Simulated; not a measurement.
**N started on an O site in perovskite SrHfO3, 40 atoms, charge +1**

Aim: let the atoms about the defect relax, then read the frontier levels and the spin by PBEsol and HSE06.

All numbers are computed with an electronic-structure code (PAW, plane waves).

### 1 The system as built

40 atoms (8 Sr, 8 Hf, 23 O, 1 N); a = 8.211 Å, b = 8.211 Å, c = 8.211 Å, α = 90.00°, β = 90.00°, γ = 90.00°. All atoms were shaken off their sites by about 0.02 Å along each axis. Defect site 1: (0.250, 0.250, 0.500). Starting moments add up to 2 μB.

The runs, in order: (2) PBEsol relaxation at the single k point (¼, ¼, ¼), on 8 threads of Arm Neoverse-V1; (3) HSE06 single point at the single k point (¼, ¼, ¼), on 8 threads of Arm Neoverse-V1.

### 2 Relaxation of the positions (PBEsol)

The input, in.yaml:

```yaml
crystal:
  lattice:
    - [8.211132, 0.000000, 0.000000]
    - [0.000000, 8.211132, 0.000000]
    - [0.000000, 0.000000, 8.211132]
  atoms:
    - { symbol: Sr, position: [0.002157, 0.998785, 0.004793] }
    - { symbol: Sr, position: [0.002128, 0.999176, 0.498766] }
    - { symbol: Sr, position: [0.002713, 0.498220, 0.001106] }
    - { symbol: Sr, position: [0.999276, 0.504132, 0.500934] }
    - { symbol: Sr, position: [0.498343, 0.998858, 0.002984] }
    - { symbol: Sr, position: [0.499162, 0.997595, 0.500827] }
    - { symbol: Sr, position: [0.499356, 0.501607, 0.999688] }
    - { symbol: Sr, position: [0.496640, 0.496736, 0.501242] }
    - { symbol: Hf, position: [0.253542, 0.251851, 0.246095], spin: 0.667 }
    - { symbol: Hf, position: [0.252215, 0.250981, 0.752262], spin: 0.667 }
    - { symbol: Hf, position: [0.250514, 0.749927, 0.252147] }
    - { symbol: Hf, position: [0.247499, 0.746514, 0.751359] }
    - { symbol: Hf, position: [0.750972, 0.251748, 0.251460] }
    - { symbol: Hf, position: [0.748956, 0.249595, 0.747140] }
    - { symbol: Hf, position: [0.751796, 0.752546, 0.247819] }
    - { symbol: Hf, position: [0.745855, 0.754903, 0.751782] }
    - { symbol: O, position: [0.253240, 0.252874, 0.997747] }
    - { symbol: O, position: [0.250734, 0.751069, 0.999305] }
    - { symbol: O, position: [0.250247, 0.749454, 0.500066] }
    - { symbol: O, position: [0.751212, 0.255339, 0.000096] }
    - { symbol: O, position: [0.745215, 0.252237, 0.496724] }
    - { symbol: O, position: [0.750059, 0.744179, 0.997461] }
    - { symbol: O, position: [0.746113, 0.750396, 0.501790] }
    - { symbol: O, position: [0.997008, 0.246168, 0.243387] }
    - { symbol: O, position: [0.001891, 0.251655, 0.752152] }
    - { symbol: O, position: [0.001345, 0.750452, 0.245971] }
    - { symbol: O, position: [0.001696, 0.747664, 0.747752] }
    - { symbol: O, position: [0.501652, 0.248516, 0.250159] }
    - { symbol: O, position: [0.502168, 0.248521, 0.747937] }
    - { symbol: O, position: [0.502333, 0.750428, 0.250204] }
    - { symbol: O, position: [0.502855, 0.752917, 0.749843] }
    - { symbol: O, position: [0.250775, 0.998104, 0.245443] }
    - { symbol: O, position: [0.253219, 0.002519, 0.748389] }
    - { symbol: O, position: [0.249726, 0.498935, 0.247490] }
    - { symbol: O, position: [0.252336, 0.500973, 0.746072] }
    - { symbol: O, position: [0.750611, 0.003182, 0.250161] }
    - { symbol: O, position: [0.754019, 0.998775, 0.748284] }
    - { symbol: O, position: [0.751391, 0.498732, 0.248687] }
    - { symbol: O, position: [0.752921, 0.503957, 0.745070] }
    - { symbol: N, position: [0.248826, 0.249309, 0.500468], spin: 0.667 }
  symmetry: { detect: false }
kpoints:
  mp_grid: { grid: [1, 1, 1], shift: [0.25, 0.25, 0.25] }
hamiltonian:
  xc: pbesol
total_charge: 1
magnetization:
  spin_polarized: true
scf:
  occupations: { method: fermi_dirac, width: 0.01 }
relax:
  f_tol: 0.03
  max_steps: 80
  escape_saddle: false
  adjacent_minimum: "off"
output:
  forces: true
  eigenvalues: true
  populations: true
  charged_corrections: { epsilon: 26 }
  write_density: true
  write_potential: true
  elf: true
  volumetric_format: npy
```

Run with:

```console
$ dft run in.yaml --threads 8 --pin off --max-ram 17100MiB --runs-dir r --events-out ev --progress --plain
```

The log of the run:

```text
Pseudopotentials: kind: paw
Functional definition: PBEsol
  exchange = pbesol_x
  correlation = pbesol_c
Crystal: 40 atoms, lattice volume = 553.617 Å³
Basis set: ecut = 420 eV, 10827 PW (Γ), exchange–correlation on 120×120×120 points (8 copies of the dense FFT grid, shifted against one another)
Bands: 260, of which v1, the nominal top of the filled ones, is band 215 counted from 1 (214 counted from 0)
Symmetry: 1 space group operations
k-points: 1
Non-local potential: Sr, projectors of the file, l = 0: 3, l = 1: 2, l = 2: 2
Non-local potential: Hf, projectors of the file, l = 0: 3, l = 1: 2, l = 2: 2, l = 3: 3
Non-local potential: O, projectors of the file, l = 0: 2, l = 1: 2, l = 2: 1
Non-local potential: N, projectors of the file, l = 0: 2, l = 1: 2, l = 2: 1
PAW form: soft (Blöchl's): semilocal exchange-correlation on the pseudo side does not see the compensation charge
PAW frozen core: Sr, regenerated for the run's functional, and the local potential with it (the file was generated under x = pbe(κ = 0.804, μ = 0.2195149727645171), c = pbe(β = 0.06672455060314922))
PAW frozen core: Hf, regenerated for the run's functional, and the local potential with it (the file was generated under x = pbe(κ = 0.804, μ = 0.2195149727645171), c = pbe(β = 0.06672455060314922))
PAW frozen core: O, regenerated for the run's functional, and the local potential with it (the file was generated under x = pbe(κ = 0.804, μ = 0.2195149727645171), c = pbe(β = 0.06672455060314922))
PAW frozen core: N, regenerated for the run's functional, and the local potential with it (the file was generated under x = pbe(κ = 0.804, μ = 0.2195149727645171), c = pbe(β = 0.06672455060314922))
PAW one-centre angular grid: Sr, 110 points (default); XC on 64 Gauss nodes
PAW one-centre angular grid: Hf, 590 points (default); XC on 64 Gauss nodes
PAW one-centre angular grid: O, 110 points (default); XC on 64 Gauss nodes
PAW one-centre angular grid: N, 110 points (default); XC on 64 Gauss nodes
Initial density: superposition of atomic densities (chi_scale 0.1, normalization cell, long waves kept (reshape's long-wave potential 0.11 eV rms))
Starting moments: Σ|m| = 2.001 μB on 3 of 40 sites
Initial wavefunctions: pseudopotential atomic-orbital guess
Functional: x = pbesol(κ = 0.804, μ = 0.12345679012345678), c = pbesol(β = 0.046)
SCF iter   1: F=—  HF=-166092.375591 eV  |F-HF|=—  |Δ(HF+E_count)|=         —  Δρ=5.27e-2 (↑4.70e-2 ↓5.27e-2)  dr2=5.13e1  dr2_m=2.48e-1  M=1.929 μB ∫|m|=1.999 μB  β_m=0.30  ethr=3.10e-3  ⟨swp⟩=6.0  Hψ=1951  notcnv=0  defer=50
Mixer restart at iter 1: flushing history
[... from here the SCF cycle lines were not kept, up to the last twenty ...]
preconditioner: auto → Resta (q_TF=auto, 2.616 Å⁻¹)  ε∞=4.8  [insulator: Δε(μ)=0.062 eV  Ē_g=15.242 eV  σ=0.010 eV  W_gap=0.91  n_scr=170 (ndim 8)  ℏωp=29.5 eV  f_vac=0.000  D(μ)=9.68/eV (n_scr^D=56)  ε∞_Penn≈4.8]
spin=Collinear: Resta preconditioning applied to the charge; magnetization (m = ρ↑ − ρ↓) channel mixes plain (no charge-response kernel on spin).
SCF iter   2: F=—  HF=-166084.002991 eV  |F-HF|=—  |Δ(HF+E_count)|=    8.37e0  Δρ=2.71e-2 (↑2.34e-2 ↓2.71e-2)  dr2=1.31e1  dr2_m=1.88e-1  M=2.000 μB ∫|m|=2.064 μB  β_m=0.41  ethr=3.10e-3  ⟨swp⟩=3.0  Hψ=878  notcnv=0  defer=76
[... 8 lines of SCF cycles left out ...]
SCF iter  10: F=—  HF=-166081.477339 eV  |F-HF|=—  |Δ(HF+E_count)|=   1.23e-4  Δρ=8.20e-5 (↑5.92e-5 ↓8.20e-5)  dr2=1.05e-4  dr2_m=3.26e-6  M=2.000 μB ∫|m|=2.250 μB  β_m=0.74  ethr=4.41e-8  ⟨swp⟩=2.5  Hψ=948  notcnv=0  defer=76
SCF iter  11: F=-166081.477334 eV  HF=-166081.477341 eV  |F-HF|=7.16e-6  |Δ(HF+E_count)|=   2.00e-6  Δρ=2.80e-5 (↑2.78e-5 ↓2.80e-5)  dr2=1.73e-5  dr2_m=6.26e-8  M=2.000 μB ∫|m|=2.250 μB  ethr=5.23e-9  ⟨swp⟩=24.0  Hψ=5700  notcnv=0
SCF 1 converged in 11 iterations: F = -166081.477334 eV  dr2 = 1.73e-5
relax step   1: F+E_penalty+E_count = -166081.47733420 eV  Δ(F+E_penalty+E_count) = +0.000e0 eV  max|allowed force component| = 1.298e0 eV/Å  Δτ_max = 0.0000 Å  (11 SCF iters, dr2 threshold 2.25e-5 eV, accepted)
[... from here on, the SCF cycles and remarks between the steps are left out ...]
relax step   2: F+E_penalty+E_count = -166081.82696452 eV  Δ(F+E_penalty+E_count) = -3.496e-1 eV  max|allowed force component| = 8.843e-1 eV/Å  Δτ_max = 0.1949 Å  (8 SCF iters, dr2 threshold 1.00e-4 eV, accepted)
relax step   3: F+E_penalty+E_count = -166081.93700825 eV  Δ(F+E_penalty+E_count) = -1.100e-1 eV  max|allowed force component| = 1.597e0 eV/Å  Δτ_max = 0.1892 Å  (7 SCF iters, dr2 threshold 4.89e-5 eV, accepted)
relax step   4: F+E_penalty+E_count = -166082.49542070 eV  Δ(F+E_penalty+E_count) = -5.584e-1 eV  max|allowed force component| = 4.152e-1 eV/Å  Δτ_max = 0.1596 Å  (7 SCF iters, dr2 threshold 1.00e-4 eV, accepted)
relax step   5: F+E_penalty+E_count = -166082.95774681 eV  Δ(F+E_penalty+E_count) = -4.623e-1 eV  max|allowed force component| = 4.220e-1 eV/Å  Δτ_max = 0.1956 Å  (8 SCF iters, dr2 threshold 1.16e-5 eV, accepted)
relax step   6: F+E_penalty+E_count = -166083.39455068 eV  Δ(F+E_penalty+E_count) = -4.368e-1 eV  max|allowed force component| = 2.309e-1 eV/Å  Δτ_max = 0.2000 Å  (9 SCF iters, dr2 threshold 1.20e-5 eV, accepted)
relax step   7: F+E_penalty+E_count = -166083.44011550 eV  Δ(F+E_penalty+E_count) = -4.556e-2 eV  max|allowed force component| = 1.818e-1 eV/Å  Δτ_max = 0.0844 Å  (7 SCF iters, dr2 threshold 1.60e-5 eV, accepted)
relax step   8: F+E_penalty+E_count = -166083.44417482 eV  Δ(F+E_penalty+E_count) = -4.059e-3 eV  max|allowed force component| = 1.235e-1 eV/Å  Δτ_max = 0.0191 Å  (6 SCF iters, dr2 threshold 9.89e-6 eV, accepted)
relax step   9: F+E_penalty+E_count = -166083.44496292 eV  Δ(F+E_penalty+E_count) = -7.881e-4 eV  max|allowed force component| = 2.408e-2 eV/Å  Δτ_max = 0.0091 Å  (5 SCF iters, dr2 threshold 7.03e-6 eV, accepted)
relax step  10: F+E_penalty+E_count = -166083.44496462 eV  Δ(F+E_penalty+E_count) = -1.704e-6 eV  max|allowed force component| = 2.402e-2 eV/Å  Δτ_max = 0.0000 Å  (5 SCF iters, accepted)
SCF converged after 5 iterations
Magnetization: 2.0000 μB (216.0000 up, 214.0000 down)
Absolute magnetization: 2.1936 μB (∫|ρ↑−ρ↓|, with the PAW one-centre terms)
Spin contamination: 0.0089 ħ² per cell (⟨S²⟩ above its minimum at these occupations)
Per-site moments (μB) at R_I (Å): [(0.0005066002408490913, 1.0565011671798263), (0.007951127776356107, 1.0474697723290625), (0.0008205767721941938, 1.0418703831583394), (0.002736961035412919, 1.0414759827813551), (0.000507398528753751, 1.0449557588329759), (0.0021622654181536038, 1.0474054607989218), (-2.3055414534965368e-6, 1.0354781016352308), (-0.001071512653125527, 1.0488820766955296), (-0.007 [...]
Free energy (F): -166083.444965 eV
Harris-Foulkes:  -166083.444965 eV  (|F-HF|=2.91e-9)
Internal energy: -166083.444965 eV  (E = F + TS)
E sigma→0 (E₀):  -166083.444965 eV
Fermi energy:    10.924796 eV
--- Per-component energies (eV) ---
  E_band       = -1046.145978
  E_kinetic    = 9464.313408
  E_local      = -64804.593053  (includes V_loc(G=0)·N_el)
  E_nonlocal   = -7114.757086
  E_hartree    = 28431.152814
  E_xc         = -5488.925978
  E_vxc        = -5645.032943  (∫ρ·V_xc dr)
  E_paw        = -79237.828498  (= ΣΔE_a)
  E_vpaw       = 10191.559539  (= ΣTr[D̂ρ^β])
  E_aug_tail   = 0.056577  (compensation charges beyond the density's cutoff)
  E_ewald      = -47344.786381
  E_core_change = 11.923233  (= ΣΔE_core)
  E_smearing   = -0.000000  (= −TS)
  E_closure    = -0.000000  (closes the sum)
  E_deformation_potential = 20.902724  (in the stress; not in F)
  Σ components = -166083.444965   (vs F -166083.444965, Δ=0.00e0)
--- Forces (eV/Å), atoms counted from 1 ---
  atom   1  Sr    -0.00032706     0.00151087     0.00096828
  atom   2  Sr     0.00498834     0.00437879     0.00316374
[... 5 atoms left out ...]
  atom   8  Sr    -0.00147533     0.00022743     0.00038914
  atom   9  Hf    -0.01161177    -0.01432228     0.01129854
  atom  10  Hf    -0.02401934    -0.01109391    -0.01430106
  atom  11  Hf    -0.00272707    -0.00319631    -0.00681080
[... 1 atom left out ...]
  atom  13  Hf    -0.00570693     0.00213933    -0.00492276
  atom  14  Hf     0.00540185    -0.00143656     0.00865183
[... 2 atoms left out ...]
  atom  17  O      0.00875594     0.00580865     0.00242542
[... 7 atoms left out ...]
  atom  25  O     -0.00415845     0.00258895     0.00258506
[... 3 atoms left out ...]
  atom  29  O     -0.00093915     0.00036827    -0.00198446
[... 3 atoms left out ...]
  atom  33  O     -0.00104908    -0.00280566    -0.00337666
[... 1 atom left out ...]
  atom  35  O      0.00159326    -0.00460450    -0.00406508
[... 4 atoms left out ...]
  atom  40  N      0.01667056     0.01664047     0.01131422
  max |Σ_I F_I| component: 1.47e-5 eV/Å
--- Charged-cell corrections in eV (Makov–Payne, q = +1.000 e, ε = 26.000) ---
  F (periodic)     = -166083.444965  (uncorrected; the corrections below are reported, never added to it)
  E_corr1          = +0.095686  (monopole, q²α_M/2εL)
  F Makov-Payne    = -166083.349278  (F + E_corr1; no measured alignment; for a localised charge, not one spread in a band: unchecked)
--- Band table (eV) ---
  k-point 0 ↑: bands = [... 203 lower levels ..., "9.9389", "9.9532", "10.0125", "10.0165", "10.0572", "10.1030", "10.1178", "10.2795", "10.2928", "10.3596", "10.3769", "10.3889", "10.4091", "15.1835", "15.2771", "15.3142", "15.5136", "15.5355", "15.6049", "16.2372", "16.2745", "16.3679", "16.3905", "16.4206", ... 33 higher levels ...]
[... 1 line left out ...]
--- Relaxed structure (10 steps of the walk, 10 accepted, 0 SCFs on fresh bases) ---
  F+E_penalty+E_count = -166083.44496462 eV   max|allowed force component| = 2.402e-2 eV/Å
  atoms:
    - { symbol: Sr, position: [-0.004275795243063752, 0.9780206289620926, 0.009136661051558343] }
    - { symbol: Sr, position: [-0.008453425230552232, 0.9811801353758777, 0.5165196409419497] }
[... 5 atoms left out ...]
    - { symbol: Sr, position: [0.49866128930178233, 0.5120350666918039, 0.4892438327808341] }
    - { symbol: Hf, position: [0.2512927086905709, 0.24907707256435643, 0.23532022762305924] }
    - { symbol: Hf, position: [0.2523540460217395, 0.25386346690246614, 0.7611240083393241] }
[... 14 atoms left out ...]
    - { symbol: O, position: [0.002529680904036312, 0.2921233965142416, 0.7742487138072209] }
[... 3 atoms left out ...]
    - { symbol: O, position: [0.4996676772224746, 0.2094273250275821, 0.7168418346020188] }
[... 3 atoms left out ...]
    - { symbol: O, position: [0.2149969738495273, 0.0032018450142840753, 0.7798677513433273] }
[... 1 atom left out ...]
    - { symbol: O, position: [0.2846167125473731, 0.5010066975768597, 0.7140164871595147] }
[... 4 atoms left out ...]
    - { symbol: N, position: [0.22149687207474722, 0.22389187727503146, 0.4987332521763088] }
--- Löwdin populations: 40 sites ---
  site symbol       q [e]    m [muB]
     0     Sr      8.2473    -0.0001
     1     Sr      8.2471     0.0039
[... 5 atoms left out ...]
     7     Sr      8.2486    -0.0023
     8     Hf     24.8557    -0.0402
     9     Hf     24.8532    -0.0413
[... 14 atoms left out ...]
    24      O      6.8163     0.0812
[... 3 atoms left out ...]
    28      O      6.8255     0.0513
[... 3 atoms left out ...]
    32      O      6.8137     0.0864
[... 1 atom left out ...]
    34      O      6.8191     0.0504
[... 4 atoms left out ...]
    39      N      5.5637     1.4424
  spilling = 0.006124 (of n_electrons = 430.000000)
```

Run time: 2.3 min. Hardware: 8 threads of Arm Neoverse-V1, shared host; peak memory 1.9 GiB.

The walk:

```csv
accepted step,energy change (eV),largest force component (eV/Å),SCF cycles
1,0.000,1.298,11
2,-0.350,0.884,8
3,-0.460,1.597,7
4,-1.018,0.415,7
5,-1.480,0.422,8
6,-1.917,0.231,9
7,-1.963,0.182,7
8,-1.967,0.123,6
9,-1.968,0.024,5
10,-1.968,0.024,5
```

Largest shifts, less the median shift:

```csv
atom,shift (Å),dx,dy,dz
O17,0.518,0.403,0.325,0.017
O21,0.472,0.379,-0.280,0.024
O28,0.423,-0.013,0.175,0.385
O34,0.420,-0.260,-0.019,0.329
O29,0.407,-0.011,-0.321,-0.250
O19,0.404,0.276,0.295,0.004
O18,0.404,-0.288,-0.283,0.012
O33,0.403,-0.304,0.006,0.264
```

The shell about the placed atom N40 (Å):

```csv
atom,before (Å),after (Å),own shift (Å)
Hf10,2.068,2.183,0.077
Hf9,2.089,2.187,0.093
Sr2,2.885,2.749,0.225
O34,2.918,2.835,0.422
O28,2.921,2.844,0.418
Sr4,2.929,2.902,0.122
O29,2.908,2.905,0.411
O35,2.888,2.928,0.374
```

At the single k point (¼, ¼, ¼) the filled levels end at 10.534 eV and the empty ones begin at 11.315 eV, a spacing of 0.78 eV.

Largest Löwdin moments: N40 +1.44, O34 +0.11, O28 +0.11, O33 +0.09, O25 +0.08, O29 +0.05.

Density in a lattice plane of the grid's cell (edges 8.21 and 8.21 Å, at 0.499 of the third edge), which holds Sr and O and N.

Values in e/Å³, 12 rows by 12 columns:
```
2.44 0.82 0.10 0.21 0.20 0.54 1.68 0.68 0.20 0.20 0.13 1.23
0.18 0.09 0.28 3.19 2.16 0.20 0.08 0.18 1.91 3.12 0.30 0.11
0.04 0.05 0.31 4.23 2.85 0.19 0.04 0.18 2.77 4.57 0.34 0.05
0.08 0.05 0.09 0.29 0.25 0.11 0.14 0.11 0.26 0.32 0.09 0.05
1.66 0.49 0.05 0.05 0.08 0.93 2.33 0.87 0.07 0.05 0.06 0.67
1.34 1.64 0.08 0.04 0.10 1.92 1.41 1.82 0.09 0.04 0.12 2.11
2.12 0.67 0.07 0.05 0.05 0.50 1.44 0.47 0.05 0.05 0.08 0.91
0.11 0.09 0.27 0.36 0.10 0.05 0.07 0.05 0.08 0.30 0.31 0.12
0.04 0.16 1.90 2.82 0.34 0.05 0.04 0.04 0.25 3.92 3.68 0.24
0.06 0.14 1.14 1.75 0.24 0.07 0.11 0.07 0.22 2.52 2.39 0.22
1.13 0.34 0.14 0.15 0.08 0.68 2.05 0.86 0.10 0.18 0.21 0.50
1.91 1.46 0.07 0.03 0.08 1.68 1.44 2.05 0.11 0.04 0.12 2.08
```
Columns run along the first of these edges and rows up along the second, over one cell in 12 and 12 even steps from the bottom left corner. Atoms in the plane (fractional): Sr at (0.99, 0.98), Sr at (0.99, 0.49), Sr at (0.50, 0.00), Sr at (0.50, 0.51), O at (0.28, 0.79), O at (0.79, 0.22), O at (0.72, 0.78), N at (0.22, 0.22).

ELF in the same plane.

Values, 12 rows by 12 columns:
```
0.78 0.77 0.06 0.50 0.26 0.48 0.85 0.58 0.20 0.47 0.06 0.83
0.23 0.04 0.56 0.78 0.83 0.25 0.04 0.20 0.83 0.78 0.53 0.06
0.02 0.04 0.62 0.70 0.79 0.46 0.02 0.44 0.79 0.68 0.64 0.04
0.04 0.02 0.18 0.60 0.52 0.05 0.21 0.05 0.54 0.63 0.19 0.02
0.86 0.66 0.02 0.03 0.03 0.78 0.81 0.77 0.03 0.04 0.03 0.75
0.01 0.85 0.04 0.02 0.07 0.85 0.01 0.85 0.06 0.02 0.11 0.83
0.84 0.68 0.03 0.05 0.02 0.66 0.85 0.65 0.02 0.04 0.04 0.77
0.12 0.08 0.71 0.76 0.34 0.02 0.03 0.02 0.16 0.62 0.58 0.06
0.02 0.58 0.80 0.51 0.75 0.04 0.03 0.03 0.56 0.73 0.76 0.54
0.03 0.36 0.85 0.81 0.68 0.03 0.08 0.03 0.46 0.80 0.82 0.34
0.82 0.33 0.32 0.56 0.07 0.71 0.84 0.79 0.05 0.44 0.24 0.44
0.14 0.85 0.04 0.02 0.04 0.85 0.02 0.84 0.10 0.02 0.10 0.84
```
Columns run along the first of these edges and rows up along the second, over one cell in 12 and 12 even steps from the bottom left corner. Atoms in the plane (fractional): Sr at (0.99, 0.98), Sr at (0.99, 0.49), Sr at (0.50, 0.00), Sr at (0.50, 0.51), O at (0.28, 0.79), O at (0.79, 0.22), O at (0.72, 0.78), N at (0.22, 0.22).

Both are smooth fields of the valence electrons: close to the nuclei they are not physical.

Spin density (up less down) in a lattice plane of the grid's cell (edges 8.21 and 8.21 Å, at 0.499 of the third edge), which holds Sr and O and N.

Values in e/Å³, 12 rows by 12 columns:
```
0.00 0.00 0.00 0.00 0.00 0.00 0.00 0.00 0.00 0.00 0.00 0.01
0.00 0.00 0.00 0.00 0.00 0.00 0.00 0.00 0.01 0.01 0.00 0.00
0.00 0.00 0.00 0.01 0.00 0.00 0.00 0.00 0.00 0.01 0.00 0.00
0.00 0.00 0.00 0.00 0.00 0.00 0.00 0.00 0.00 0.00 0.00 0.00
0.00 0.00 0.00 0.00 0.00 0.00 0.00 0.00 0.00 0.00 0.00 0.00
0.00 0.00 0.00 0.00 0.00 0.00 0.00 0.00 0.00 0.00 0.00 0.00
0.00 0.00 0.01 0.00 0.00 0.00 0.00 0.00 0.00 0.00 0.00 0.00
0.00 0.02 0.11 0.13 0.03 0.00 0.00 0.00 0.00 0.00 0.00 0.00
0.00 0.07 0.82 1.19 0.13 0.00 0.00 0.00 0.00 0.01 0.00 0.00
0.00 0.05 0.45 0.74 0.10 0.00 0.00 0.00 0.00 0.00 0.00 0.00
0.00 0.01 0.05 0.06 0.02 0.00 0.00 0.00 0.00 0.00 0.00 0.00
0.01 0.00 0.00 0.00 0.00 0.00 0.00 0.00 0.00 0.00 0.00 0.00
```
Columns run along the first of these edges and rows up along the second, over one cell in 12 and 12 even steps from the bottom left corner. Atoms in the plane (fractional): Sr at (0.99, 0.98), Sr at (0.99, 0.49), Sr at (0.50, 0.00), Sr at (0.50, 0.51), O at (0.28, 0.79), O at (0.79, 0.22), O at (0.72, 0.78), N at (0.22, 0.22).

Maxima of ELF outside the ion cores: 0.85 in the shell around N, 0.7 Å from N; 0.84 in the shell around O, 0.6 Å from O; 0.83 beside O, off the lines to its neighbours, 0.7 Å from O.

(Part 1 of 2 ends here.)
